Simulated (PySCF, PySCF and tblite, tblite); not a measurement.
# C2H8O2SeSi2: conformers and averaged spectra, part 2 of 4

PySCF and tblite. Atoms count from 0.

## Step 2: GFN2-xTB relaxation, conformer 1

The job: settings as JSON, then the geometry in Å.

```
{"job": {"xc": "GFN2-xTB", "basis": "xTB", "kind": "relax"}, "charge": 0, "multiplicity": 1}
C     -3.039300     0.166600    -0.359200
C     -1.630500    -0.269900    -0.317300
O     -1.012100    -0.553100    -1.376700
O     -0.999500    -0.419300     0.923500
Si     0.663100    -0.930300     1.116700
Si     2.012600     0.613600     0.224100
Se     4.184500    -0.049000     0.469100
H     -3.206000     0.827700    -1.236700
H     -3.704900    -0.721500    -0.429600
H     -3.304700     0.737500     0.565100
H      0.975000    -1.081400     2.536000
H      0.864300    -2.217400     0.427100
H      1.810000     1.897000     0.928800
H      1.716500     0.773300    -1.205300
H      4.666500     1.234400    -0.225800
```

The run is started by

```console
OMP_NUM_THREADS=1 python ens_run.py task.json out
```

The driver reads the study from task.json and runs its stages one after another.

Output:

```text
step      E/eV     max force
  0    -630.93255    4.063
  1    -631.14327    4.387
  2    -631.30004    0.710
  3    -631.35249    0.677
  4    -631.40596    0.645
  5    -631.44124    0.692
  6    -631.54584    0.723
  7    -631.57981    0.599
  8    -631.61684    0.397
  9    -631.63713    0.442
 10    -631.65098    0.301
 11    -631.65720    0.163
 12    -631.66021    0.155
 13    -631.66305    0.191
 14    -631.66637    0.191
 15    -631.66900    0.132
 16    -631.67067    0.120
 17    -631.67171    0.110
 18    -631.67249    0.077
 19    -631.67318    0.081
 20    -631.67385    0.082
 21    -631.67460    0.094
 22    -631.67555    0.114
 23    -631.67660    0.117
 24    -631.67757    0.089
 25    -631.67841    0.063
 26    -631.67923    0.077
 27    -631.68003    0.090
 28    -631.68079    0.075
 29    -631.68155    0.075
 30    -631.68245    0.073
 31    -631.68364    0.094
 32    -631.68497    0.097
 33    -631.68616    0.078
 34    -631.68710    0.076
 35    -631.68800    0.081
 36    -631.68915    0.120
 37    -631.69056    0.119
 38    -631.69193    0.122
 39    -631.69306    0.099
 40    -631.69410    0.083
 41    -631.69522    0.117
 42    -631.69651    0.164
 43    -631.69734    0.388
 44    -631.69925    0.113
 45    -631.70110    0.084
 46    -631.70387    0.277
 47    -631.70649    0.582
 48    -631.71333    0.479
 49    -631.72304    0.887
 50    -631.72881    0.646
 51    -631.72358    1.541
 52    -631.74147    0.729
 53    -631.75546    0.182
 54    -631.76041    0.172
 55    -631.76522    1.210
 56    -631.77649    0.170
 57    -631.78082    0.153
 58    -631.78963    0.168
 59    -631.79130    0.121
 60    -631.79292    0.088
 61    -631.79385    0.085
 62    -631.79491    0.155
 63    -631.79609    0.189
 64    -631.79767    0.164
 65    -631.79918    0.107
 66    -631.80060    0.086
 67    -631.80196    0.109
 68    -631.80350    0.145
 69    -631.80508    0.102
 70    -631.80650    0.111
 71    -631.80781    0.103
 72    -631.80931    0.131
 73    -631.81125    0.140
 74    -631.81350    0.122
 75    -631.81555    0.090
 76    -631.81709    0.156
 77    -631.81848    0.144
 78    -631.82024    0.257
 79    -631.82204    0.120
 80    -631.82340    0.082
 81    -631.82430    0.070
 82    -631.82533    0.095
 83    -631.82625    0.099
 84    -631.82696    0.060
 85    -631.82746    0.051
 86    -631.82782    0.042
 87    -631.82804    0.051
 88    -631.82818    0.041
 89    -631.82833    0.028
 90    -631.82833    0.028
 91    -631.82840    0.021
 92    -631.82852    0.034
 93    -631.82859    0.031
 94    -631.82874    0.033
 95    -631.82896    0.042
 96    -631.82908    0.033
 97    -631.82922    0.028
 98    -631.82936    0.034
 99    -631.82951    0.032
100    -631.82965    0.031
101    -631.82976    0.029
102    -631.82986    0.026
103    -631.82994    0.023
104    -631.83000    0.022
105    -631.83006    0.020
106    -631.83012    0.017
107    -631.83017    0.018
108    -631.83021    0.018
109    -631.83025    0.022
110    -631.83029    0.024
111    -631.83035    0.026
112    -631.83043    0.029
113    -631.83051    0.023
114    -631.83059    0.023
115    -631.83066    0.021
116    -631.83072    0.025
117    -631.83077    0.023
118    -631.83083    0.020
119    -631.83091    0.024
120    -631.83100    0.024
121    -631.83110    0.030
122    -631.83118    0.028
123    -631.83125    0.021
124    -631.83133    0.020
125    -631.83140    0.018
126    -631.83146    0.016
127    -631.83149    0.014
128    -631.83152    0.014
129    -631.83155    0.014
130    -631.83159    0.020
131    -631.83165    0.024
132    -631.83172    0.023
133    -631.83178    0.017
134    -631.83183    0.016
135    -631.83187    0.015
136    -631.83191    0.018
137    -631.83194    0.016
138    -631.83196    0.014
139    -631.83199    0.015
140    -631.83202    0.019
141    -631.83207    0.021
142    -631.83212    0.021
143    -631.83217    0.020
144    -631.83223    0.022
145    -631.83227    0.019
146    -631.83231    0.013
147    -631.83233    0.015
148    -631.83236    0.013
149    -631.83238    0.013
150    -631.83241    0.017
151    -631.83245    0.018
152    -631.83249    0.017
153    -631.83252    0.012
154    -631.83254    0.012
155    -631.83256    0.012
156    -631.83257    0.012
157    -631.83260    0.013
158    -631.83262    0.016
159    -631.83264    0.013
160    -631.83266    0.008
161    -631.83267    0.009
162    -631.83269    0.018
163    -631.83273    0.026
164    -631.83278    0.028
165    -631.83283    0.021
166    -631.83287    0.015
167    -631.83290    0.017
168    -631.83293    0.024
169    -631.83297    0.021
170    -631.83302    0.014
171    -631.83304    0.013
172    -631.83305    0.011
173    -631.83307    0.012
174    -631.83309    0.011
175    -631.83310    0.011
176    -631.83311    0.007
177    -631.83312    0.007
178    -631.83313    0.010
179    -631.83314    0.011
180    -631.83316    0.010
181    -631.83318    0.010
182    -631.83320    0.011
183    -631.83322    0.011
184    -631.83324    0.012
185    -631.83326    0.013
186    -631.83328    0.011
187    -631.83330    0.012
188    -631.83333    0.015
189    -631.83337    0.016
190    -631.83341    0.019
191    -631.83347    0.019
192    -631.83351    0.016
193    -631.83352    0.023
194    -631.83356    0.015
195    -631.83358    0.013
196    -631.83361    0.011
197    -631.83362    0.010
198    -631.83364    0.011
199    -631.83366    0.012
200    -631.83368    0.010
201    -631.83369    0.007
202    -631.83371    0.009
203    -631.83372    0.008
204    -631.83374    0.008
205    -631.83375    0.008
206    -631.83376    0.008
207    -631.83377    0.009
208    -631.83378    0.010
209    -631.83379    0.013
210    -631.83381    0.014
211    -631.83382    0.011
212    -631.83384    0.010
213    -631.83385    0.010
214    -631.83387    0.012
215    -631.83390    0.011
216    -631.83391    0.009
217    -631.83393    0.010
218    -631.83395    0.010
219    -631.83397    0.011
220    -631.83400    0.011
221    -631.83402    0.010
222    -631.83404    0.014
223    -631.83406    0.022
224    -631.83408    0.013
225    -631.83410    0.012
226    -631.83413    0.012
227    -631.83415    0.014
228    -631.83418    0.014
229    -631.83420    0.012
230    -631.83422    0.012
231    -631.83424    0.013
232    -631.83426    0.013
233    -631.83428    0.010
234    -631.83430    0.015
235    -631.83431    0.014
236    -631.83433    0.011
237    -631.83434    0.007
238    -631.83434    0.007
239    -631.83435    0.008
240    -631.83436    0.005
241    -631.83437    0.004
242    -631.83437    0.003
```

Relaxing gained 0.902 eV and moved the atoms by 0.59 Å on average (rms).

**GFN2-xTB relaxation, conformer 2**

The job: settings as JSON, then the geometry in Å.

```
{"job": {"xc": "GFN2-xTB", "basis": "xTB", "kind": "relax"}, "charge": 0, "multiplicity": 1}
C     -2.985500     0.521600     0.547700
C     -1.700300    -0.031000     0.067300
O     -1.467500    -1.276900     0.186300
O     -0.760300     0.820300    -0.529500
Si     0.794700     0.266600    -1.090600
Si     2.025800    -0.449900     0.617100
Se     4.062800    -1.136800    -0.154600
H     -2.878100     1.613000     0.766700
H     -3.759400     0.381100    -0.236700
H     -3.322200     0.006200     1.480700
H      0.607000    -0.826400    -2.065600
H      1.487900     1.382700    -1.750700
H      1.342200    -1.569300     1.291000
H      2.220400     0.648500     1.576500
H      4.328200     0.266300    -0.727400
```

Output:

```text
step      E/eV     max force
  0    -630.81948    4.540
  1    -631.08243    4.827
  2    -631.25903    0.641
  3    -631.31389    0.654
  4    -631.37374    0.641
  5    -631.40928    0.698
  6    -631.51166    0.746
  7    -631.54609    0.640
  8    -631.58606    0.432
  9    -631.60771    0.508
 10    -631.62262    0.316
 11    -631.62976    0.225
 12    -631.63339    0.192
 13    -631.63679    0.206
 14    -631.64105    0.194
 15    -631.64432    0.147
 16    -631.64617    0.112
 17    -631.64727    0.093
 18    -631.64820    0.093
 19    -631.64918    0.114
 20    -631.65012    0.101
 21    -631.65100    0.085
 22    -631.65196    0.097
 23    -631.65312    0.117
 24    -631.65438    0.117
 25    -631.65565    0.098
 26    -631.65690    0.096
 27    -631.65807    0.105
 28    -631.65911    0.091
 29    -631.66005    0.086
 30    -631.66114    0.088
 31    -631.66265    0.098
 32    -631.66449    0.126
 33    -631.66616    0.094
 34    -631.66735    0.088
 35    -631.66824    0.083
 36    -631.66924    0.090
 37    -631.67041    0.100
 38    -631.67150    0.071
 39    -631.67245    0.074
 40    -631.67351    0.085
 41    -631.67481    0.124
 42    -631.67632    0.129
 43    -631.67784    0.129
 44    -631.67908    0.306
 45    -631.68009    0.140
 46    -631.68213    0.232
 47    -631.68422    0.713
 48    -631.68700    0.225
 49    -631.69167    0.207
 50    -631.70011    1.061
 51    -631.71493    0.500
 52    -631.72408    1.330
 53    -631.74580    0.258
 54    -631.75859    0.256
 55    -631.76551    0.400
 56    -631.77011    0.258
 57    -631.77280    0.145
 58    -631.77635    0.192
 59    -631.77817    0.162
 60    -631.78053    0.162
 61    -631.78247    0.127
 62    -631.78355    0.066
 63    -631.78400    0.050
 64    -631.78433    0.054
 65    -631.78472    0.059
 66    -631.78532    0.066
 67    -631.78624    0.084
 68    -631.78749    0.093
 69    -631.78879    0.080
 70    -631.78976    0.060
 71    -631.79034    0.060
 72    -631.79076    0.058
 73    -631.79126    0.060
 74    -631.79192    0.075
 75    -631.79265    0.082
 76    -631.79329    0.067
 77    -631.79376    0.058
 78    -631.79410    0.043
 79    -631.79437    0.041
 80    -631.79460    0.035
 81    -631.79460    0.035
 82    -631.79471    0.031
 83    -631.79494    0.054
 84    -631.79503    0.046
 85    -631.79518    0.053
 86    -631.79543    0.034
 87    -631.79557    0.039
 88    -631.79577    0.031
 89    -631.79592    0.039
 90    -631.79609    0.033
 91    -631.79628    0.048
 92    -631.79653    0.049
 93    -631.79681    0.065
 94    -631.79711    0.069
 95    -631.79736    0.045
 96    -631.79752    0.029
 97    -631.79763    0.025
 98    -631.79773    0.031
 99    -631.79786    0.035
100    -631.79803    0.043
101    -631.79823    0.041
102    -631.79842    0.037
103    -631.79861    0.037
104    -631.79884    0.038
105    -631.79914    0.049
106    -631.79945    0.046
107    -631.79969    0.035
108    -631.79985    0.029
109    -631.79997    0.032
110    -631.80009    0.031
111    -631.80022    0.028
112    -631.80037    0.040
113    -631.80055    0.040
114    -631.80074    0.038
115    -631.80092    0.037
116    -631.80109    0.033
117    -631.80126    0.038
118    -631.80143    0.040
119    -631.80157    0.026
120    -631.80169    0.024
121    -631.80179    0.029
122    -631.80190    0.031
123    -631.80200    0.038
124    -631.80210    0.032
125    -631.80219    0.022
126    -631.80226    0.018
127    -631.80229    0.017
128    -631.80233    0.018
129    -631.80236    0.018
130    -631.80241    0.021
131    -631.80246    0.017
132    -631.80249    0.010
133    -631.80250    0.008
134    -631.80251    0.006
135    -631.80251    0.007
136    -631.80252    0.009
137    -631.80254    0.010
138    -631.80255    0.010
139    -631.80257    0.012
140    -631.80259    0.011
141    -631.80261    0.016
142    -631.80264    0.017
143    -631.80267    0.013
144    -631.80269    0.010
145    -631.80270    0.010
146    -631.80272    0.014
147    -631.80275    0.016
148    -631.80277    0.011
149    -631.80279    0.008
150    -631.80279    0.008
151    -631.80280    0.007
152    -631.80281    0.008
153    -631.80283    0.010
154    -631.80284    0.010
155    -631.80285    0.007
156    -631.80286    0.006
157    -631.80287    0.009
158    -631.80288    0.012
159    -631.80291    0.014
160    -631.80294    0.013
161    -631.80296    0.013
162    -631.80298    0.014
163    -631.80300    0.014
164    -631.80302    0.014
165    -631.80307    0.017
166    -631.80313    0.021
167    -631.80322    0.023
168    -631.80334    0.026
169    -631.80345    0.036
170    -631.80355    0.036
171    -631.80360    0.033
172    -631.80368    0.015
173    -631.80372    0.015
174    -631.80389    0.015
175    -631.80392    0.016
176    -631.80398    0.016
177    -631.80404    0.016
178    -631.80410    0.024
179    -631.80414    0.031
180    -631.80420    0.025
181    -631.80424    0.017
182    -631.80429    0.010
183    -631.80432    0.018
184    -631.80436    0.023
185    -631.80441    0.024
186    -631.80446    0.017
187    -631.80449    0.011
188    -631.80451    0.014
189    -631.80453    0.011
190    -631.80454    0.013
191    -631.80455    0.009
192    -631.80457    0.010
193    -631.80458    0.010
194    -631.80459    0.010
195    -631.80460    0.008
196    -631.80461    0.006
197    -631.80462    0.005
198    -631.80463    0.004
199    -631.80463    0.005
200    -631.80463    0.007
201    -631.80464    0.008
202    -631.80465    0.011
203    -631.80466    0.011
204    -631.80467    0.008
205    -631.80467    0.005
206    -631.80468    0.004
207    -631.80468    0.005
208    -631.80469    0.006
209    -631.80469    0.005
210    -631.80470    0.005
211    -631.80470    0.004
212    -631.80470    0.003
```

The energy fell by 0.985 eV, and the atoms moved 0.60 Å (root mean square).

GFN2-xTB relaxation, conformer 3:

The job: settings as JSON, then the geometry in Å.

```
{"job": {"xc": "GFN2-xTB", "basis": "xTB", "kind": "relax"}, "charge": 0, "multiplicity": 1}
C      2.268800     1.509200     0.148900
C      1.381600     0.314900     0.019700
O      1.372100    -0.339300    -1.050300
O      0.571200    -0.047600     1.096000
Si    -0.545100    -1.398500     1.057100
Si    -2.117100    -1.004800    -0.494700
Se    -3.048900     1.039100    -0.101500
H      3.219100     1.352600    -0.392300
H      1.742900     2.389100    -0.277900
H      2.484900     1.707900     1.222500
H      0.177300    -2.634900     0.717900
H     -1.194000    -1.544400     2.363900
H     -3.149200    -2.047800    -0.415400
H     -1.489400    -1.004400    -1.828600
H     -1.678800     1.716900    -0.242000
```

Output:

```text
step      E/eV     max force
  0    -630.87925    3.563
  1    -631.05377    3.836
  2    -631.19031    0.686
  3    -631.24247    0.701
  4    -631.29218    0.744
  5    -631.33260    0.728
  6    -631.42041    0.629
  7    -631.46456    0.705
  8    -631.51084    0.581
  9    -631.54358    0.416
 10    -631.56190    0.373
 11    -631.56997    0.200
 12    -631.57283    0.123
 13    -631.57434    0.133
 14    -631.57617    0.153
 15    -631.57775    0.120
 16    -631.57900    0.092
 17    -631.57990    0.088
 18    -631.58071    0.081
 19    -631.58152    0.073
 20    -631.58233    0.069
 21    -631.58306    0.085
 22    -631.58371    0.093
 23    -631.58431    0.078
 24    -631.58485    0.060
 25    -631.58532    0.055
 26    -631.58578    0.055
 27    -631.58626    0.059
 28    -631.58671    0.051
 29    -631.58708    0.046
 30    -631.58743    0.046
 31    -631.58789    0.061
 32    -631.58851    0.070
 33    -631.58918    0.065
 34    -631.58974    0.057
 35    -631.59019    0.069
 36    -631.59066    0.079
 37    -631.59126    0.071
 38    -631.59184    0.062
 39    -631.59226    0.045
 40    -631.59258    0.047
 41    -631.59297    0.064
 42    -631.59354    0.072
 43    -631.59423    0.089
 44    -631.59484    0.077
 45    -631.59526    0.055
 46    -631.59544    0.131
 47    -631.59585    0.059
 48    -631.59636    0.072
 49    -631.59717    0.069
 50    -631.59777    0.123
 51    -631.59833    0.063
 52    -631.59961    0.093
 53    -631.60096    0.146
 54    -631.60068    0.680
 55    -631.60549    0.176
 56    -631.60940    0.164
 57    -631.61414    0.928
 58    -631.62091    0.167
 59    -631.62348    0.263
 60    -631.62652    0.667
 61    -631.63029    0.477
 62    -631.63934    0.224
 63    -631.64282    0.216
 64    -631.64503    0.120
 65    -631.64685    0.155
 66    -631.64956    0.126
 67    -631.65330    0.138
 68    -631.65773    0.176
 69    -631.65943    0.363
 70    -631.66251    0.150
 71    -631.66407    0.107
 72    -631.66662    0.133
 73    -631.66799    0.147
 74    -631.67024    0.121
 75    -631.67197    0.106
 76    -631.67421    0.120
 77    -631.67710    0.144
 78    -631.68112    0.171
 79    -631.68568    0.227
 80    -631.68837    0.331
 81    -631.69183    0.218
 82    -631.69460    0.110
 83    -631.69744    0.150
 84    -631.69980    0.227
 85    -631.70314    0.299
 86    -631.70667    0.254
 87    -631.71004    0.161
 88    -631.71191    0.102
 89    -631.71330    0.085
 90    -631.71434    0.069
 91    -631.71547    0.069
 92    -631.71664    0.081
 93    -631.71778    0.073
 94    -631.71889    0.076
 95    -631.71985    0.064
 96    -631.72065    0.067
 97    -631.72125    0.066
 98    -631.72164    0.044
 99    -631.72193    0.042
100    -631.72222    0.031
101    -631.72222    0.031
102    -631.72229    0.028
103    -631.72246    0.033
104    -631.72257    0.044
105    -631.72281    0.060
106    -631.72313    0.058
107    -631.72325    0.027
108    -631.72334    0.023
109    -631.72343    0.033
110    -631.72354    0.045
111    -631.72365    0.041
112    -631.72377    0.028
113    -631.72391    0.034
114    -631.72406    0.035
115    -631.72422    0.044
116    -631.72440    0.039
117    -631.72460    0.037
118    -631.72477    0.035
119    -631.72491    0.031
120    -631.72503    0.035
121    -631.72514    0.030
122    -631.72525    0.027
123    -631.72533    0.028
124    -631.72539    0.022
125    -631.72545    0.024
126    -631.72551    0.023
127    -631.72556    0.017
128    -631.72560    0.014
129    -631.72563    0.017
130    -631.72566    0.018
131    -631.72569    0.019
132    -631.72573    0.016
133    -631.72576    0.017
134    -631.72579    0.019
135    -631.72582    0.018
136    -631.72586    0.015
137    -631.72588    0.012
138    -631.72590    0.013
139    -631.72593    0.013
140    -631.72595    0.014
141    -631.72598    0.014
142    -631.72601    0.016
143    -631.72604    0.015
144    -631.72608    0.015
145    -631.72611    0.014
146    -631.72614    0.016
147    -631.72620    0.025
148    -631.72629    0.033
149    -631.72642    0.036
150    -631.72652    0.028
151    -631.72659    0.023
152    -631.72664    0.024
153    -631.72670    0.027
154    -631.72676    0.028
155    -631.72682    0.020
156    -631.72687    0.023
157    -631.72694    0.034
158    -631.72704    0.048
159    -631.72722    0.055
160    -631.72737    0.036
161    -631.72746    0.044
162    -631.72752    0.025
163    -631.72761    0.022
164    -631.72774    0.025
165    -631.72786    0.034
166    -631.72797    0.033
167    -631.72804    0.023
168    -631.72812    0.021
169    -631.72824    0.028
170    -631.72838    0.029
171    -631.72847    0.035
172    -631.72850    0.048
173    -631.72862    0.028
174    -631.72871    0.024
175    -631.72891    0.025
176    -631.72907    0.026
177    -631.72919    0.042
178    -631.72927    0.016
179    -631.72933    0.016
180    -631.72936    0.016
181    -631.72941    0.015
182    -631.72947    0.015
183    -631.72955    0.021
184    -631.72965    0.024
185    -631.72974    0.023
186    -631.72979    0.018
187    -631.72983    0.015
188    -631.72987    0.015
189    -631.72993    0.016
190    -631.72997    0.016
191    -631.73001    0.013
192    -631.73004    0.011
193    -631.73007    0.015
194    -631.73010    0.015
195    -631.73013    0.011
196    -631.73015    0.010
197    -631.73016    0.011
198    -631.73018    0.012
199    -631.73019    0.009
200    -631.73021    0.013
201    -631.73022    0.010
202    -631.73023    0.005
203    -631.73023    0.005
204    -631.73023    0.005
205    -631.73024    0.005
206    -631.73025    0.005
207    -631.73025    0.005
208    -631.73026    0.005
209    -631.73026    0.006
210    -631.73027    0.005
211    -631.73028    0.005
212    -631.73028    0.005
213    -631.73029    0.006
214    -631.73030    0.008
215    -631.73031    0.009
216    -631.73032    0.009
217    -631.73034    0.009
218    -631.73035    0.009
219    -631.73036    0.008
220    -631.73036    0.008
221    -631.73037    0.008
222    -631.73039    0.009
223    -631.73041    0.010
224    -631.73043    0.012
225    -631.73044    0.011
226    -631.73046    0.010
227    -631.73048    0.010
228    -631.73051    0.013
229    -631.73054    0.014
230    -631.73057    0.014
231    -631.73059    0.016
232    -631.73062    0.014
233    -631.73064    0.012
234    -631.73071    0.010
235    -631.73073    0.013
236    -631.73076    0.016
237    -631.73078    0.014
238    -631.73081    0.012
239    -631.73083    0.012
240    -631.73085    0.015
241    -631.73087    0.015
242    -631.73089    0.014
243    -631.73093    0.016
244    -631.73096    0.019
245    -631.73102    0.018
246    -631.73106    0.020
247    -631.73111    0.027
248    -631.73116    0.032
249    -631.73122    0.029
250    -631.73129    0.017
251    -631.73133    0.011
252    -631.73136    0.012
253    -631.73137    0.013
254    -631.73139    0.010
255    -631.73140    0.008
256    -631.73142    0.009
257    -631.73143    0.008
258    -631.73143    0.006
259    -631.73144    0.005
260    -631.73145    0.006
261    -631.73145    0.006
262    -631.73146    0.006
263    -631.73147    0.006
264    -631.73148    0.006
265    -631.73148    0.006
266    -631.73149    0.006
267    -631.73149    0.006
268    -631.73150    0.005
269    -631.73150    0.007
270    -631.73151    0.009
271    -631.73152    0.009
272    -631.73153    0.006
273    -631.73153    0.007
274    -631.73154    0.006
275    -631.73154    0.008
276    -631.73155    0.008
277    -631.73155    0.006
278    -631.73156    0.005
279    -631.73156    0.004
280    -631.73156    0.005
281    -631.73157    0.004
```

Relaxing gained 0.852 eV and moved the atoms by 0.61 Å on average (rms).

[end of part 2 of 4]
